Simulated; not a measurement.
# SbMo3: a trial structure relaxed

Aim: relax SbMo3 from this start, Cu3Au (L1_2) type (Pm-3m, No. 221), and see where it ends.

Method: DFT PBE, scalar-relativistic, plane waves, PAW.

### Step 1. The system as given

The structure is cubic, space group Pm-3m (No. 221). The conventional cell has a = 4.129 Å, b = 4.129 Å, c = 4.129 Å, α = 90.00°, β = 90.00°, γ = 90.00°. Sb (site symmetry m-3m) is surrounded by 12 Mo at 2.92 Å. Around Mo (site symmetry 4/mmm) lie 4 Sb at 2.92 Å and 8 Mo at 2.92 Å.

Structure file:

```
CELL_PARAMETERS angstrom
4.12939 0.00000 0.00000
0.00000 4.12939 0.00000
0.00000 0.00000 4.12939
ATOMIC_POSITIONS crystal
Sb 0.00000 0.00000 0.00000
Mo 0.00000 0.50000 0.50000
Mo 0.50000 0.00000 0.50000
Mo 0.50000 0.50000 0.00000
```

### Step 2. Quick check of gap, pressure and forces

The input, input.yaml:

```yaml
crystal:
  lattice:
    - [4.1293910942, 0.0, 0.0]
    - [0.0, 4.1293910942, 0.0]
    - [0.0, 0.0, 4.1293910942]
  atoms:
    - { symbol: Sb, position: [0.0, 0.0, 0.0] }
    - { symbol: Mo, position: [0.0, 0.5, 0.5] }
    - { symbol: Mo, position: [0.5, 0.0, 0.5] }
    - { symbol: Mo, position: [0.5, 0.5, 0.0] }
basis:
  ecutwfc: 420
kpoints:
  mp_grid: { grid: [4, 4, 4] }
hamiltonian:
  xc: pbe
scf:
  occupations: { method: gaussian, width: 0.1 }
  lower_state_search: "off"
output:
  forces: true
  stress: true
  eigenvalues: true
```

On the command line:

```console
$ dft run input.yaml --threads 1 --pin off --max-ram 2560MiB --backend cpu --events-out ev --progress --plain --runs-dir out
```

Standard output, shortened:

```text
Warning: RAYON_NUM_THREADS=1 ignored (pool sized by the plan → 1); use --threads N
[...]
Pseudopotentials: kind: paw
Pseudopotential: Sb, paw, valence charge 15, recommended cutoff 420 eV (normal), Sb.paw
Pseudopotential: Mo, paw, valence charge 14, recommended cutoff 420 eV (normal), Mo.paw
Functional definition: PBE
[...]
Crystal: 4 atoms, lattice volume = 70.414 Å³
Basis set: ecut = 420 eV, 1357 PW (Γ), exchange–correlation on 60×60×60 points (8 copies of the dense FFT grid, shifted against one another)
Bands: 35, of which v1, the nominal top of the filled ones, is band 29 counted from 1 (28 counted from 0)
Symmetry: 48 space group operations
Space group: Pm-3m (ITA 221), of the structure as read, at distance tolerance 4.1e-5 Å
k-points: 10 of 64
[...]
SCF iter   1: F=—  HF=-21350.923431 eV  |F-HF|=—  |Δ(HF+E_count)|=         —  Δρ=6.82e-3  dr2=2.68e-2  ethr=1.77e-3  ⟨swp⟩=5.7  Hψ=1321  notcnv=0
[...]
SCF iter   6: F=-21350.918563 eV  HF=-21350.918563 eV  |F-HF|=2.15e-9  |Δ(HF+E_count)|=   7.41e-8  Δρ=5.03e-6  dr2=1.23e-8  ethr=1.75e-10  ⟨swp⟩=5.7  Hψ=1304  notcnv=0
[...]
SCF converged after 6 iterations
Free energy (F): -21350.918563 eV
[...]
E sigma→0 (E₀):  -21350.905371 eV
Entropy (-TS):   -0.026384 eV (-6.596 meV/atom)
Fermi energy:    19.148407 eV
[...]
--- Forces (eV/Å), atoms counted from 1 ---
  atom   1  Sb    -0.00000000    -0.00000000     0.00000000
  atom   2  Mo     0.00000000     0.00000000     0.00000000
  atom   3  Mo     0.00000000    -0.00000000    -0.00000000
  atom   4  Mo     0.00000000    -0.00000000    -0.00000000
[...]
--- Stress (GPa, compression-positive) ---
       -7.954717       0.000000       0.000000
        0.000000      -7.954717       0.000000
        0.000000       0.000000      -7.954717
  P = ⅓ Tr σ = -7.9547 GPa (-79.547 kbar)
--- Band table (eV; the first three rows and the last of 10) ---
[...]
```

Wall time 1.5 s (1 thread of Arm Neoverse V2, shared host); peak memory 0.31 GiB.

From the probe: pressure -8.0 GPa, largest force 0.00 eV/Å, gap on this mesh none (metal). Stress or forces are large, so a loose relaxation on a coarse mesh comes first.

### Step 3. A loose first relaxation

input.yaml: that of step 2 with these lines changed.

```diff
@@ -23 +23,6 @@
   eigenvalues: true
+relax:
+  adjacent_minimum: "off"
+  f_tol: 0.04
+  max_steps: 70
+  cell: { stress_tol: 0.4 }
```

On the command line:

```console
$ dft run input.yaml --threads 1 --pin off --max-ram 2560MiB --backend cpu --events-out ev --progress --plain --runs-dir out
```

Standard output:

```text
Warning: RAYON_NUM_THREADS=1 ignored (pool sized by the plan → 1); use --threads N
Engine: dft, aarch64-unknown-linux-gnu
Pseudopotentials: kind: paw
Pseudopotential: Sb, paw, valence charge 15, recommended cutoff 420 eV (normal), Sb.paw
Pseudopotential: Mo, paw, valence charge 14, recommended cutoff 420 eV (normal), Mo.paw
Functional definition: PBE
  parameter kappa = 0.804
  parameter beta = 0.06672455060314922
  exchange = pbe_x(kappa = kappa, mu = beta*pi^2/3)
  correlation = pbe_c(beta = beta)
Crystal: 4 atoms, lattice volume = 70.414 Å³
Basis set: ecut = 420 eV, 1357 PW (Γ), exchange–correlation on 60×60×60 points (8 copies of the dense FFT grid, shifted against one another)
Bands: 35, of which v1, the nominal top of the filled ones, is band 29 counted from 1 (28 counted from 0)
Symmetry: 48 space group operations
Space group: Pm-3m (ITA 221), of the structure as read, at distance tolerance 4.1e-5 Å
k-points: 10 of 64
Non-local potential: Sb, projectors of the file, l = 0: 2, l = 1: 2, l = 2: 2, l = 3: 2
Non-local potential: Mo, projectors of the file, l = 0: 3, l = 1: 2, l = 2: 2, l = 3: 1
PAW form: soft (Blöchl's): semilocal exchange-correlation on the pseudo side does not see the compensation charge
PAW one-centre angular grid: Sb, 590 points (default); XC on 64 Gauss nodes
PAW one-centre angular grid: Mo, 590 points (default); XC on 64 Gauss nodes
Initial density: superposition of atomic densities (neutral atoms: chi_scale 0, normalization atom), corrected by the library's trained network
Initial wavefunctions: pseudopotential atomic-orbital guess
Functional: x = pbe(κ = 0.804, μ = 0.2195149727645171), c = pbe(β = 0.06672455060314922)
SCF iter   1: F=—  HF=-21350.923431 eV  |F-HF|=—  |Δ(HF+E_count)|=         —  Δρ=6.82e-3  dr2=2.68e-2  ethr=1.77e-3  ⟨swp⟩=5.7  Hψ=1321  notcnv=0
preconditioner: auto → Resta (q_TF=auto, 2.634 Å⁻¹)  ε∞=20.0  [insulator: Δε(μ)=0.199 eV  Ē_g=4.868 eV  σ=0.100 eV  W_gap=0.81  n_scr=18 (ndim 8)  ℏωp=21.2 eV  f_vac=0.000  D(μ)=5.08/eV (n_scr^D=56)  ε∞_Penn≈20.0]
SCF iter   2: F=—  HF=-21350.919649 eV  |F-HF|=—  |Δ(HF+E_count)|=   3.78e-3  Δρ=3.43e-3  dr2=7.05e-3  ethr=4.70e-5  ⟨swp⟩=1.3  Hψ=441  notcnv=0
SCF iter   3: F=—  HF=-21350.918571 eV  |F-HF|=—  |Δ(HF+E_count)|=   1.08e-3  Δρ=4.59e-4  dr2=1.10e-4  ethr=1.24e-5  ⟨swp⟩=2.0  Hψ=461  notcnv=0
SCF iter   4: F=—  HF=-21350.918566 eV  |F-HF|=—  |Δ(HF+E_count)|=   5.15e-6  Δρ=8.00e-5  dr2=4.43e-6  ethr=1.93e-7  ⟨swp⟩=2.6  Hψ=629  notcnv=0
SCF iter   5: F=—  HF=-21350.918563 eV  |F-HF|=—  |Δ(HF+E_count)|=   3.10e-6  Δρ=2.25e-5  dr2=3.40e-7  ethr=7.77e-9  ⟨swp⟩=2.4  Hψ=533  notcnv=0
SCF iter   6: F=-21350.918563 eV  HF=-21350.918563 eV  |F-HF|=2.15e-9  |Δ(HF+E_count)|=   7.41e-8  Δρ=5.03e-6  dr2=1.23e-8  ethr=1.75e-10  ⟨swp⟩=5.7  Hψ=1304  notcnv=0
SCF 1 converged in 6 iterations: F = -21350.918563 eV  dr2 = 1.23e-8
relax step   1: F+E_penalty+E_count = -21350.91856294 eV  Δ(F+E_penalty+E_count) = +0.000e0 eV  max|allowed force component| = 3.616e-29 eV/Å  Δτ_max = 0.0000 Å  P = -7.955 GPa  Ω = 70.414 Å³  (6 SCF iters, dr2 threshold 1.00e-7 eV, accepted)
Crystal: 4 atoms, lattice volume = 60.760 Å³
Basis set: ecut = 420 eV, 1213 PW (Γ), exchange–correlation on 60×60×60 points (8 copies of the dense FFT grid, shifted against one another)
Initial density: handed on by an earlier stage of this run
Initial wavefunctions: those handed on with the density
iter 1 solved again at ethr=1.94e-5 eV; its pass at ethr=3.10e-3 eV (dr2=1.11e-2 eV) is discarded
SCF iter   1: F=—  HF=-21350.463140 eV  |F-HF|=—  |Δ(HF+E_count)|=         —  Δρ=6.36e-3  dr2=1.12e-2  ethr=1.94e-5  ⟨swp⟩=1.0  Hψ=1933  notcnv=0
preconditioner: auto → Resta (q_TF=auto, 2.699 Å⁻¹)  ε∞=17.0  [insulator: Δε(μ)=0.242 eV  Ē_g=5.717 eV  σ=0.100 eV  W_gap=0.83  n_scr=18 (ndim 8)  ℏωp=22.8 eV  f_vac=0.000  D(μ)=4.49/eV (n_scr^D=56)  ε∞_Penn≈17.0]
SCF iter   2: F=—  HF=-21350.466660 eV  |F-HF|=—  |Δ(HF+E_count)|=   3.52e-3  Δρ=3.87e-3  dr2=4.47e-3  ethr=1.94e-5  ⟨swp⟩=1.0  Hψ=350  notcnv=0
SCF iter   3: F=—  HF=-21350.467946 eV  |F-HF|=—  |Δ(HF+E_count)|=   1.29e-3  Δρ=2.81e-4  dr2=3.95e-5  ethr=7.83e-6  ⟨swp⟩=2.5  Hψ=509  notcnv=0
SCF iter   4: F=—  HF=-21350.467965 eV  |F-HF|=—  |Δ(HF+E_count)|=   1.97e-5  Δρ=3.74e-5  dr2=8.47e-7  ethr=6.93e-8  ⟨swp⟩=2.5  Hψ=631  notcnv=0
iter 5 did not close the SCF: its close was put off for the readings that it lacked (scf_convergence_deferred on its scf_iter line)
SCF iter   5: F=-21350.467965 eV  HF=-21350.467965 eV  |F-HF|=3.40e-8  |Δ(HF+E_count)|=   1.27e-7  Δρ=1.19e-5  dr2=8.57e-8  ethr=1.49e-9  ⟨swp⟩=2.3  Hψ=580  notcnv=0
SCF iter   6: F=-21350.467965 eV  HF=-21350.467965 eV  |F-HF|=2.74e-9  |Δ(HF+E_count)|=   9.31e-9  Δρ=2.42e-6  dr2=3.71e-9  ethr=1.50e-10  ⟨swp⟩=1.9  Hψ=1111  notcnv=0
SCF 2 converged in 6 iterations: F = -21350.467965 eV  dr2 = 3.71e-9
relax step   2: F+E_penalty+E_count = -21350.46796514 eV  Δ(F+E_penalty+E_count) = +4.506e-1 eV  max|allowed force component| = 8.283e-30 eV/Å  Δτ_max = 0.0000 Å  P = +27.715 GPa  Ω = 60.760 Å³  energy of the carried Pulay correction = +2.996e-3 eV  (6 SCF iters, dr2 threshold 4.00e-7 eV, rejected (line search))
Crystal: 4 atoms, lattice volume = 68.005 Å³
iter 1 solved again at ethr=1.30e-5 eV; its pass at ethr=3.10e-3 eV (dr2=7.42e-3 eV) is discarded
SCF iter   1: F=—  HF=-21350.988743 eV  |F-HF|=—  |Δ(HF+E_count)|=         —  Δρ=4.87e-3  dr2=7.59e-3  ethr=1.30e-5  ⟨swp⟩=2.1  Hψ=1953  notcnv=0
preconditioner: auto → Resta (q_TF=auto, 2.649 Å⁻¹)  ε∞=19.1  [insulator: Δε(μ)=0.198 eV  Ē_g=5.081 eV  σ=0.100 eV  W_gap=0.80  n_scr=18 (ndim 8)  ℏωp=21.6 eV  f_vac=0.000  D(μ)=4.97/eV (n_scr^D=56)  ε∞_Penn≈19.1]
SCF iter   2: F=—  HF=-21350.991350 eV  |F-HF|=—  |Δ(HF+E_count)|=   2.61e-3  Δρ=2.96e-3  dr2=3.05e-3  ethr=1.30e-5  ⟨swp⟩=1.0  Hψ=350  notcnv=0
SCF iter   3: F=—  HF=-21350.992305 eV  |F-HF|=—  |Δ(HF+E_count)|=   9.55e-4  Δρ=2.43e-4  dr2=3.66e-5  ethr=5.36e-6  ⟨swp⟩=2.2  Hψ=442  notcnv=0
SCF iter   4: F=—  HF=-21350.992301 eV  |F-HF|=—  |Δ(HF+E_count)|=   3.89e-6  Δρ=3.76e-5  dr2=1.12e-6  ethr=6.42e-8  ⟨swp⟩=2.3  Hψ=523  notcnv=0
SCF iter   5: F=—  HF=-21350.992302 eV  |F-HF|=—  |Δ(HF+E_count)|=   1.11e-6  Δρ=1.29e-5  dr2=1.31e-7  ethr=1.97e-9  ⟨swp⟩=2.1  Hψ=533  notcnv=0
SCF iter   6: F=—  HF=-21350.992302 eV  |F-HF|=—  |Δ(HF+E_count)|=   2.09e-8  Δρ=4.93e-6  dr2=2.17e-8  ethr=2.30e-10  ⟨swp⟩=2.0  Hψ=498  notcnv=0
SCF iter   7: F=-21350.992302 eV  HF=-21350.992302 eV  |F-HF|=2.51e-10  |Δ(HF+E_count)|=   5.85e-9  Δρ=9.03e-7  dr2=6.11e-10  ethr=4.49e-12  ⟨swp⟩=3.1  Hψ=1446  notcnv=0
SCF 3 converged in 7 iterations: F = -21350.992302 eV  dr2 = 6.11e-10
relax step   3: F+E_penalty+E_count = -21350.99230241 eV  Δ(F+E_penalty+E_count) = -7.374e-2 eV  max|allowed force component| = 8.415e-30 eV/Å  Δτ_max = 0.0000 Å  P = -1.538 GPa  Ω = 68.005 Å³  energy of the carried Pulay correction = +7.082e-4 eV  (7 SCF iters, accepted)
Crystal: 4 atoms, lattice volume = 67.452 Å³
iter 1 solved again at ethr=1.41e-7 eV; its pass at ethr=3.10e-3 eV (dr2=8.02e-5 eV) is discarded
SCF iter   1: F=—  HF=-21350.994904 eV  |F-HF|=—  |Δ(HF+E_count)|=         —  Δρ=3.57e-4  dr2=4.54e-5  ethr=1.41e-7  ⟨swp⟩=3.0  Hψ=1873  notcnv=0
preconditioner: auto → Resta (q_TF=auto, 2.653 Å⁻¹)  ε∞=18.9  [insulator: Δε(μ)=0.206 eV  Ē_g=5.124 eV  σ=0.100 eV  W_gap=0.81  n_scr=18 (ndim 8)  ℏωp=21.7 eV  f_vac=0.000  D(μ)=4.91/eV (n_scr^D=56)  ε∞_Penn≈18.9]
SCF iter   2: F=—  HF=-21350.994913 eV  |F-HF|=—  |Δ(HF+E_count)|=   9.29e-6  Δρ=2.19e-4  dr2=1.81e-5  ethr=7.96e-8  ⟨swp⟩=1.0  Hψ=350  notcnv=0
iter 3 did not close the SCF: its close was put off for the readings that it lacked (scf_convergence_deferred on its scf_iter line)
SCF iter   3: F=-21350.994916 eV  HF=-21350.994917 eV  |F-HF|=4.20e-8  |Δ(HF+E_count)|=   3.28e-6  Δρ=1.69e-5  dr2=1.77e-7  ethr=3.17e-8  ⟨swp⟩=2.4  Hψ=486  notcnv=0
iter 4 did not close the SCF: its close was put off for the readings that it lacked (scf_convergence_deferred on its scf_iter line)
SCF iter   4: F=-21350.994917 eV  HF=-21350.994917 eV  |F-HF|=2.66e-9  |Δ(HF+E_count)|=   1.41e-8  Δρ=3.16e-6  dr2=6.29e-9  ethr=3.10e-10  ⟨swp⟩=2.0  Hψ=460  notcnv=0
iter 5 did not close the SCF: its close was put off for the readings that it lacked (scf_convergence_deferred on its scf_iter line)
SCF iter   5: F=-21350.994917 eV  HF=-21350.994917 eV  |F-HF|=2.18e-10  |Δ(HF+E_count)|=  8.40e-10  Δρ=8.06e-7  dr2=5.32e-10  ethr=1.10e-11  ⟨swp⟩=2.0  Hψ=452  notcnv=0
SCF iter   6: F=-21350.994917 eV  HF=-21350.994917 eV  |F-HF|=0.00e0  |Δ(HF+E_count)|=  5.82e-11  Δρ=1.10e-7  dr2=8.55e-12  ethr=1.00e-12  ⟨swp⟩=1.0  Hψ=847  notcnv=0
SCF 4 converged in 6 iterations: F = -21350.994917 eV  dr2 = 8.55e-12
relax step   4: F+E_penalty+E_count = -21350.99491653 eV  Δ(F+E_penalty+E_count) = -2.614e-3 eV  max|allowed force component| = 1.239e-29 eV/Å  Δτ_max = 0.0000 Å  P = +0.132 GPa  Ω = 67.452 Å³  energy of the carried Pulay correction = +8.742e-4 eV  (6 SCF iters, dr2 threshold 4.00e-7 eV, accepted)
Initial wavefunctions: pseudopotential atomic-orbital guess (no wavefunctions were taken with the density)
iter 1 solved again at ethr=5.99e-8 eV; its pass at ethr=3.10e-3 eV (dr2=3.41e-5 eV) is discarded
SCF iter   1: F=—  HF=-21350.993971 eV  |F-HF|=—  |Δ(HF+E_count)|=         —  Δρ=8.15e-5  dr2=6.04e-7  ethr=5.99e-8  ⟨swp⟩=3.9  Hψ=2199  notcnv=0
preconditioner: auto → Resta (q_TF=auto, 2.653 Å⁻¹)  ε∞=18.9  [insulator: Δε(μ)=0.205 eV  Ē_g=5.123 eV  σ=0.100 eV  W_gap=0.81  n_scr=18 (ndim 8)  ℏωp=21.7 eV  f_vac=0.000  D(μ)=4.91/eV (n_scr^D=56)  ε∞_Penn≈18.9]
SCF iter   2: F=—  HF=-21350.993964 eV  |F-HF|=—  |Δ(HF+E_count)|=   7.14e-6  Δρ=4.29e-5  dr2=1.61e-7  ethr=1.06e-9  ⟨swp⟩=2.1  Hψ=552  notcnv=0
iter 3 did not close the SCF: its close was put off for the readings that it lacked (scf_convergence_deferred on its scf_iter line)
SCF iter   3: F=-21350.993964 eV  HF=-21350.993964 eV  |F-HF|=2.15e-10  |Δ(HF+E_count)|=   1.57e-7  Δρ=1.99e-6  dr2=9.53e-10  ethr=2.82e-10  ⟨swp⟩=2.3  Hψ=633  notcnv=0
iter 4 did not close the SCF: its close was put off for the readings that it lacked (scf_convergence_deferred on its scf_iter line)
SCF iter   4: F=-21350.993964 eV  HF=-21350.993964 eV  |F-HF|=4.37e-11  |Δ(HF+E_count)|=  4.29e-10  Δρ=3.85e-7  dr2=8.21e-11  ethr=1.67e-12  ⟨swp⟩=2.1  Hψ=589  notcnv=0
iter 5 did not close the SCF: its close was put off for the readings that it lacked (scf_convergence_deferred on its scf_iter line)
SCF iter   5: F=-21350.993964 eV  HF=-21350.993964 eV  |F-HF|=7.28e-12  |Δ(HF+E_count)|=  2.18e-11  Δρ=1.21e-7  dr2=8.48e-12  ethr=1.00e-12  ⟨swp⟩=1.0  Hψ=350  notcnv=0
iter 6 did not close the SCF: its close was put off for the readings that it lacked (scf_convergence_deferred on its scf_iter line)
SCF iter   6: F=-21350.993964 eV  HF=-21350.993964 eV  |F-HF|=3.64e-12  |Δ(HF+E_count)|=    0.00e0  Δρ=3.05e-8  dr2=5.17e-13  ethr=1.00e-12  ⟨swp⟩=1.0  Hψ=350  notcnv=0
SCF iter   7: F=-21350.993964 eV  HF=-21350.993964 eV  |F-HF|=7.28e-12  |Δ(HF+E_count)|=  7.28e-12  Δρ=5.09e-9  dr2=2.17e-14  ethr=1.00e-12  ⟨swp⟩=1.0  Hψ=740  notcnv=0
SCF 5 converged in 7 iterations: F = -21350.993964 eV  dr2 = 2.17e-14
relax step   5: F+E_penalty+E_count = -21350.99396366 eV  Δ(F+E_penalty+E_count) = +9.529e-4 eV  max|allowed force component| = 9.926e-30 eV/Å  Δτ_max = 0.0000 Å  P = +0.137 GPa  Ω = 67.452 Å³  stress off target by 1.37e-1 GPa  SCF on the basis re-selected at this cell (its energy is not comparable with the rows above)  (7 SCF iters)
basis re-selected at this cell: Δ(F+E_penalty+E_count) = +9.529e-4 eV, ΔP = +0.006 GPa vs the last step (what re-selecting the basis moved, of the pressure what is left beyond the Pulay correction that the steps carried, after the strain that the cell walked since its last selection, with what the two solves' SCF thresholds leave and, on support functions, any second-order correction that the steps lacked; it is no measure of the basis error at this ecutwfc). This SCF's stress stands 1.37e-1 GPa from its target on what of the cell is left free (relax.cell.stress_tol is 4.00e-1 GPa) and its largest allowed force component is 9.93e-30 eV/Å (relax.f_tol is 4.00e-2 eV/Å): within both
SCF converged after 7 iterations
Free energy (F): -21350.993964 eV
Harris-Foulkes:  -21350.993964 eV  (|F-HF|=7.28e-12)
Internal energy: -21350.969413 eV  (E = F + TS)
E sigma→0 (E₀):  -21350.981688 eV
Entropy (-TS):   -0.024550 eV (-6.138 meV/atom)
Fermi energy:    20.145496 eV
--- Per-component energies (eV) ---
  E_band       = -246.356871
  E_kinetic    = 1535.970749
  E_local      = -3581.009447  (includes V_loc(G=0)·N_el)
  E_nonlocal   = 797.999210
  E_hartree    = 1360.310199
  E_xc         = -689.741685
  E_vxc        = -784.703790  (∫ρ·V_xc dr)
  E_paw        = -14184.742983  (= ΣΔE_a)
  E_vpaw       = -935.234106  (= ΣTr[D̂ρ^β])
  E_aug_tail   = 0.000121  (compensation charges beyond the density's cutoff)
  E_ewald      = -6589.755577
  E_smearing   = -0.024550  (= −TS)
  E_closure    = -0.000000  (closes the sum)
  Σ components = -21350.993964   (vs F -21350.993964, Δ=0.00e0)
--- Forces (eV/Å), atoms counted from 1 ---
  atom   1  Sb     0.00000000     0.00000000    -0.00000000
  atom   2  Mo    -0.00000000     0.00000000     0.00000000
  atom   3  Mo    -0.00000000    -0.00000000    -0.00000000
  atom   4  Mo    -0.00000000     0.00000000    -0.00000000
  max |Σ_I F_I| component: 2.87e-29 eV/Å
--- Stress (GPa, compression-positive) ---
        0.137463       0.000000      -0.000000
        0.000000       0.137463      -0.000000
       -0.000000      -0.000000       0.137463
  P = ⅓ Tr σ = 0.1375 GPa (1.375 kbar)
--- Band table (eV; the first three rows and the last of 10) ---
  k-point 0: bands = ["-41.2404", "-41.0561", "-41.0561", "-15.6334", "-15.6334", "-15.6334", "-15.2234", "-15.2234", "-15.2234", "-14.8520", "-14.8520", "-14.8520", "-9.8007", "-9.8007", "-9.8007", "-9.7968", "-9.7968", "7.5252", "14.4652", "15.6599", "15.6599", "16.0847", "16.0847", "16.0847", "17.8236", "17.8236", "17.8236", "19.8509", "19.8509", "19.8509", "21.8626", "21.8626", "22.8180", "22.9241", "23.6575"]
  k-point 1: bands = ["-41.2169", "-41.0796", "-41.0558", "-15.5755", "-15.5755", "-15.5443", "-15.2489", "-15.2489", "-15.2356", "-14.9671", "-14.8933", "-14.8933", "-9.8004", "-9.7909", "-9.7909", "-9.7907", "-9.7896", "8.0467", "14.1373", "15.1328", "15.7033", "15.7033", "16.3262", "16.3320", "17.8932", "17.8932", "17.9808", "19.3316", "20.8444", "20.8444", "21.0634", "21.6493", "22.1363", "22.7015", "22.7015"]
  k-point 2: bands = ["-41.1788", "-41.1176", "-41.0555", "-15.4943", "-15.4943", "-15.3890", "-15.2965", "-15.2965", "-15.2477", "-15.1483", "-14.9359", "-14.9359", "-9.8002", "-9.7846", "-9.7824", "-9.7811", "-9.7811", "8.7890", "12.6800", "15.3315", "15.3315", "15.9346", "16.6581", "17.4068", "18.5696", "18.6110", "18.6110", "18.7473", "19.9362", "20.0104", "20.0104", "20.3230", "22.0253", "22.2467", "23.6641"]
  k-point 9: bands = ["-41.1163", "-41.1163", "-41.1163", "-15.7812", "-15.6409", "-15.6409", "-15.6409", "-14.9678", "-14.9678", "-14.9678", "-14.8126", "-14.8126", "-9.8019", "-9.8019", "-9.8019", "-9.7804", "-9.7804", "8.7455", "15.6887", "15.6887", "15.6887", "15.9434", "15.9434", "15.9434", "18.3603", "18.3603", "18.3603", "19.8248", "19.8248", "19.8248", "20.5453", "20.5453", "20.7834", "21.4959", "23.0531"]
--- Relaxed structure (4 steps of the walk, 3 accepted, 1 SCFs on fresh bases) ---
  F+E_penalty+E_count = -21350.99396366 eV   max|allowed force component| = 9.926e-30 eV/Å   (the final SCF, on the basis selected at the relaxed cell)
  cell:  # Å, volume = 67.4523 Å³
    - [4.070667785651675, -4.253095293855145e-34, 4.49383653690355e-34]
    - [-4.253095293855145e-34, 4.070667785651675, -6.419766481290786e-35]
    - [-2.5679065925163143e-34, 0.0, 4.070667785651675]
  atoms:
    - { symbol: Sb, position: [-2.015980312947313e-48, -2.374990505663957e-48, -8.837173974563561e-49] }
    - { symbol: Mo, position: [-5.094289537435725e-48, 0.5, 0.5] }
    - { symbol: Mo, position: [0.5, 1.950049132483266e-47, 0.5] }
    - { symbol: Mo, position: [0.5, 0.5, 2.6674191806720113e-48] }
```

It took 8 s on 1 thread of Arm Neoverse V2, shared host; peak memory 0.33 GiB.

Step by step:

```
step  E - E(step 1) (eV/cell)  largest force component (eV/Å)  pressure (GPa)  volume (Å³)
   1                   0.0000                          0.0000           -7.95        70.41
   2                   0.4506                          0.0000           27.72        60.76
   3                  -0.0737                          0.0000           -1.54        68.01
   4                  -0.0764                          0.0000            0.13        67.45
   5                  -0.0754                          0.0000            0.14        67.45
```

Step 1 is the start. Step 5 repeats the geometry before it on a plane-wave basis chosen anew for that cell, so its energy need not be comparable with the rows above. Step 2 was tried and not accepted.

|  | before | after | change |
| --- | --- | --- | --- |
| a (Å) | 4.129 | 4.071 | -1.4 % |
| b (Å) | 4.129 | 4.071 | -1.4 % |
| c (Å) | 4.129 | 4.071 | -1.4 % |
| volume (Å³/atom) | 17.60 | 16.86 | -4.2 % |
| shortest distance (Å) | 2.920 | 2.878 | -1.4 % |
| space group (0.01 Å) | Pm-3m | Pm-3m | same |

Forces and stress were held to the start's 48 operations: a distortion of lower symmetry was not tested.

[end of part 1 of 2]
